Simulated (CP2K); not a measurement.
**C2H4FInO (SMILES C=C[O][InH][F]) at PM3**

Aim: the energy change on altering one bond length of C2H4FInO at PM3, from 2 runs. 

The results are computed with CP2K 2026.2.

2 further runs of the same task are left out: 2 set aside as unsound or not needed.

### Step 1. The system as given

The species is C2H4FInO (9 atoms), meant as a singlet with charge 0. SMILES: `C=C[O][InH][F]`. Geometry: a GFN2-xTB relaxation, a rough one for these elements and not checked as a minimum. This is one conformer, not always the lowest.

Bond lengths: C1–C2 1.326 Å, C2–O3 1.337 Å, O3–In4 2.001 Å, In4–F5 1.960 Å, C1–H6 1.087 Å, C1–H7 1.075 Å, C2–H8 1.089 Å, In4–H9 1.685 Å. Angles: C1–C2–O3 126.6°, C2–O3–In4 121.7°, O3–In4–F5 118.8°, C1–C2–H8 121.4°, O3–C2–H8 112.0°, C2–C1–H6 120.0°, C2–C1–H7 121.7°, O3–In4–H9 118.9°, F5–In4–H9 121.8°, H6–C1–H7 118.3°.

### Step 2. Energy and gradient at PM3

Input file mol.inp:

```
&GLOBAL
 PROJECT mol
 RUN_TYPE ENERGY_FORCE
 PRINT_LEVEL MEDIUM
&END GLOBAL

&FORCE_EVAL
 METHOD QS
 &DFT
  ! Quickstep
  &QS
   METHOD PM3
   EPS_DEFAULT 1.0E-10
   &SE
    &COULOMB
     CUTOFF [angstrom] 50
     RC_RANGE [angstrom] 0
    &END COULOMB
    &EXCHANGE
     CUTOFF [angstrom] 50
     RC_RANGE [angstrom] 0
    &END EXCHANGE
   &END SE
  &END QS
  ! no periodic images
  &POISSON
   PERIODIC NONE
   POISSON_SOLVER ANALYTIC
  &END POISSON
  &SCF
   SCF_GUESS ATOMIC
   EPS_SCF 1.0E-06
   MAX_SCF 150
   ADDED_MOS 4
   &DIAGONALIZATION
    ALGORITHM STANDARD
   &END DIAGONALIZATION
   &MIXING
    METHOD DIRECT_P_MIXING
    ALPHA 0.4
   &END MIXING
  &END SCF
  &PRINT
   &MOMENTS
    PERIODIC F
    REFERENCE COM
    MAX_MOMENT 1
   &END MOMENTS
   &MO ON
    ENERGIES T
    OCCUPATION_NUMBERS T
    NDIGITS 6
    &EACH
     QS_SCF 0
    &END EACH
    ADD_LAST NUMERIC
   &END MO
   &HIRSHFELD OFF
   &END HIRSHFELD
  &END PRINT
 &END DFT
 ! structure
 &SUBSYS
  &CELL
   ABC 21.6 20.3 17.9
   PERIODIC NONE
  &END CELL
  &COORD
   C      1.456790    -0.220620     0.126410
   C      0.508420    -1.140770     0.015290
   O     -0.805530    -0.956120     0.181190
   In    -1.645490     0.850660     0.000460
   F     -0.819110     2.161570    -1.200070
   H      1.189510     0.816060     0.316100
   H      2.498160    -0.468720     0.027750
   H      0.749180    -2.178980    -0.208740
   H     -3.131940     1.136930     0.741600
  &END COORD
  &TOPOLOGY
   &CENTER_COORDINATES
   &END CENTER_COORDINATES
  &END TOPOLOGY
 &END SUBSYS
 &PRINT
  &FORCES ON
  &END FORCES
 &END PRINT
&END FORCE_EVAL
```

On the command line:

```
OMP_NUM_THREADS=1 cp2k.psmp -i mol.inp -o mol.out
```

The program printed, shortened:

```text
CP2K| version string:                                       CP2K version 2026.2
[...]
 GLOBAL| Method name                                                        CP2K
[...]
 GLOBAL| Run type                                                   ENERGY_FORCE
[...]
                             - Atoms:                                          9
[...]
                             - Spherical basis functions:                     24
[...]
 Number of electrons:                                                         28
[...]
     1 P_Mix/Diag. 0.40E+00    0.0     0.92442140       -34.0827647178 -3.41E+01
[...]
    20 DIIS/Diag.  0.21E-06    0.0     0.00000050       -39.8833218605 -1.88E-12
  *** SCF run converged in    20 steps ***
  Core-core repulsion energy [eV]:                           1693.76101443409198
  Core Hamiltonian energy [eV]:                             -1782.81593208264803
  Two-electron integral energy [eV]:                        -1992.45092594379116
  Electronic energy [eV]:                                   -2779.04139505454350
  Total energy [eV]:                                        -1085.28038062045175
  Atomic reference energy [eV]:                              1083.36293658352542
  Heat of formation [kcal/mol]:                               -44.21731343186013
[...]
 SE_DIPOLE| Moment [Debye]          0.49418892       0.88121876      -1.02768721
 SE_DIPOLE| Derivative [a.u.]       0.00000000       0.00000000       0.00000000
 ENERGY| Total FORCE_EVAL ( QS ) energy [hartree]            -39.883321860493368
 FORCES| Atomic forces [hartree/bohr]
 FORCES|   Atom     x               y               z               |f|
 FORCES|      1 -1.19641427E-02  1.52334197E-02  3.41516817E-03   1.96687865E-02
 FORCES|      2 -6.21612044E-03 -9.04874780E-03 -7.02270427E-03   1.30322049E-02
 FORCES|      3  5.71556804E-03 -8.95387668E-03  2.47840574E-03   1.09078926E-02
 FORCES|      4  5.88750017E-03  1.03507309E-02 -4.35038130E-03   1.26777800E-02
 FORCES|      5 -2.62814520E-03 -8.06659139E-03  6.27171263E-03   1.05504229E-02
 FORCES|      6  5.60226315E-03  5.75631152E-03  1.56900171E-03   8.18426791E-03
 FORCES|      7  6.38166890E-03  1.88941697E-03 -8.10921800E-04   6.70471391E-03
 FORCES|      8 -4.43345202E-03 -8.15685083E-03  1.44274335E-04   9.28496243E-03
 FORCES|      9  1.65486011E-03  9.96187604E-04 -1.69455522E-03   2.56952703E-03
 FORCES| Sum     7.77156117E-16 -4.37150316E-16  7.28583860E-17
 FORCES| Total atomic force                                       8.94639801E-16
[...]
```

Run time: 0.29 s. Hardware: 1 thread of Arm Neoverse V1, shared host.

### Step 3. The distorted shape, same level

Input file mol.inp:

```
&global
    project_name mol
    run_type ENERGY_FORCE
    print_level MEDIUM
&end global

&force_eval
    method QS
    &dft
        charge 0
        multiplicity 1
        # Quickstep
        &qs
            method PM3
            eps_default 1.0E-10
            &se
                &coulomb
                    cutoff [angstrom] 50
                    rc_range [angstrom] 0
                &end coulomb
                &exchange
                    cutoff [angstrom] 50
                    rc_range [angstrom] 0
                &end exchange
            &end se
        &end qs
        &poisson
            periodic NONE
            poisson_solver ANALYTIC
        &end poisson
        &scf
            scf_guess ATOMIC
            eps_scf 1.0E-06
            max_scf 150
            added_mos 4
            &diagonalization
                algorithm STANDARD
            &end diagonalization
            &mixing
                method DIRECT_P_MIXING
                alpha 0.4
            &end mixing
        &end scf
        &print
            &moments
                periodic F
                reference COM
                max_moment 1
            &end moments
            &mo ON
                energies T
                occupation_numbers T
                ndigits 6
                &each
                    qs_scf 0
                &end each
                add_last NUMERIC
            &end mo
            &hirshfeld OFF
            &end hirshfeld
        &end print
    &end dft
    &subsys
        &cell
            abc [angstrom] 21.8 20.7 17.9
            periodic NONE
        &end cell
        &coord
            C      1.624784    -0.581981     0.162556
            C      0.676414    -1.502131     0.051436
            O     -0.637536    -1.317481     0.217336
            In    -1.645490     0.850660     0.000460
            F     -0.819110     2.161570    -1.200070
            H      1.357504     0.454699     0.352246
            H      2.666154    -0.830081     0.063896
            H      0.917174    -2.540341    -0.172594
            H     -3.131940     1.136930     0.741600
        &end coord
        &topology
            &center_coordinates
            &end center_coordinates
        &end topology
    &end subsys
    &print
        &forces ON
        &end forces
    &end print
&end force_eval
```

On the command line:

```
OMP_NUM_THREADS=1 cp2k.psmp -i mol.inp > mol.out 2>&1
```

The program printed, shortened:

```text
CP2K| version string:                                       CP2K version 2026.2
[...]
 GLOBAL| Method name                                                        CP2K
[...]
 GLOBAL| Run type                                                   ENERGY_FORCE
[...]
                             - Atoms:                                          9
[...]
                             - Spherical basis functions:                     24
[...]
 Number of electrons:                                                         28
[...]
     1 P_Mix/Diag. 0.40E+00    0.0     0.91611654       -34.1380634228 -3.41E+01
[...]
    20 DIIS/Diag.  0.16E-06    0.0     0.00000045       -39.8458571601 -1.88E-12
  *** SCF run converged in    20 steps ***
  Core-core repulsion energy [eV]:                           1628.87651393896863
  Core Hamiltonian energy [eV]:                             -1778.53471299703779
  Two-electron integral energy [eV]:                        -1869.20543043782709
  Electronic energy [eV]:                                   -2713.13742821595133
  Total energy [eV]:                                        -1084.26091427698270
  Atomic reference energy [eV]:                              1083.36293658352542
  Heat of formation [kcal/mol]:                               -20.70785919262982
[...]
 ENERGY| Total FORCE_EVAL ( QS ) energy [hartree]            -39.845857160100167
 FORCES| Atomic forces [hartree/bohr]
 FORCES|   Atom     x               y               z               |f|
 FORCES|      1 -3.89306427E-05  1.16842216E-02  3.75671497E-03   1.22733637E-02
 FORCES|      2 -2.50542880E-02  7.03736421E-03 -3.09586650E-03   2.62073698E-02
 FORCES|      3 -7.97804758E-03  3.03911991E-02 -5.05690100E-03   3.18252490E-02
 FORCES|      4  2.99768598E-02 -3.88449286E-02 -3.95902847E-04   4.90682926E-02
 FORCES|      5 -1.87642301E-03 -9.17792017E-03  6.54953730E-03   1.14302940E-02
 FORCES|      6  1.25580148E-03  4.77149829E-03 -4.45492865E-04   4.95405866E-03
 FORCES|      7  6.24020221E-03  2.13209373E-03 -3.38739221E-04   6.60308197E-03
 FORCES|      8 -5.44153969E-03 -7.62143480E-03 -2.17620420E-04   9.36717573E-03
 FORCES|      9  2.91636542E-03 -3.72093260E-04 -7.55729411E-04   3.03558357E-03
 FORCES| Sum     7.49400542E-16 -3.40005801E-16 -1.94289029E-16
 FORCES| Total atomic force                                       8.45549137E-16
[...]
```

It took 0.27 s on 1 thread of Arm Neoverse V1, shared host.

### Step 4. Results

At PM3:

| quantity | value |
| --- | --- |
| first shape: total energy | -39.88332 Eh |
| first shape: dipole moment | 1.44 D |
| first shape: HOMO energy | -9.69 eV |
| first shape: LUMO energy | -2.89 eV |
| first shape: HOMO–LUMO gap | 6.80 eV |
| first shape: heat of formation at this unrelaxed shape | -44.2 kcal/mol |
| first shape: largest force on an atom | 1.011 eV/Å |
| distorted shape: total energy | -39.84586 Eh |
| distorted shape: dipole moment | 1.43 D |
| distorted shape: HOMO energy | -9.37 eV |
| distorted shape: LUMO energy | -3.10 eV |
| distorted shape: HOMO–LUMO gap | 6.27 eV |
| distorted shape: heat of formation at this unrelaxed shape | -20.7 kcal/mol |
| distorted shape: largest force on an atom | 2.523 eV/Å |
| energy change with the O3–In4 bond stretched from 2.001 to 2.401 Å | 1.019 eV |

With the O3–In4 bond stretched from 2.001 to 2.401 Å the energy rises by 1.02 eV (24 kcal/mol). The first shape isn't relaxed at this level, so the change isn't measured from a minimum. The largest force (first shape) is 1.01 eV/Å: the shape isn't a stationary point for this species at this level.
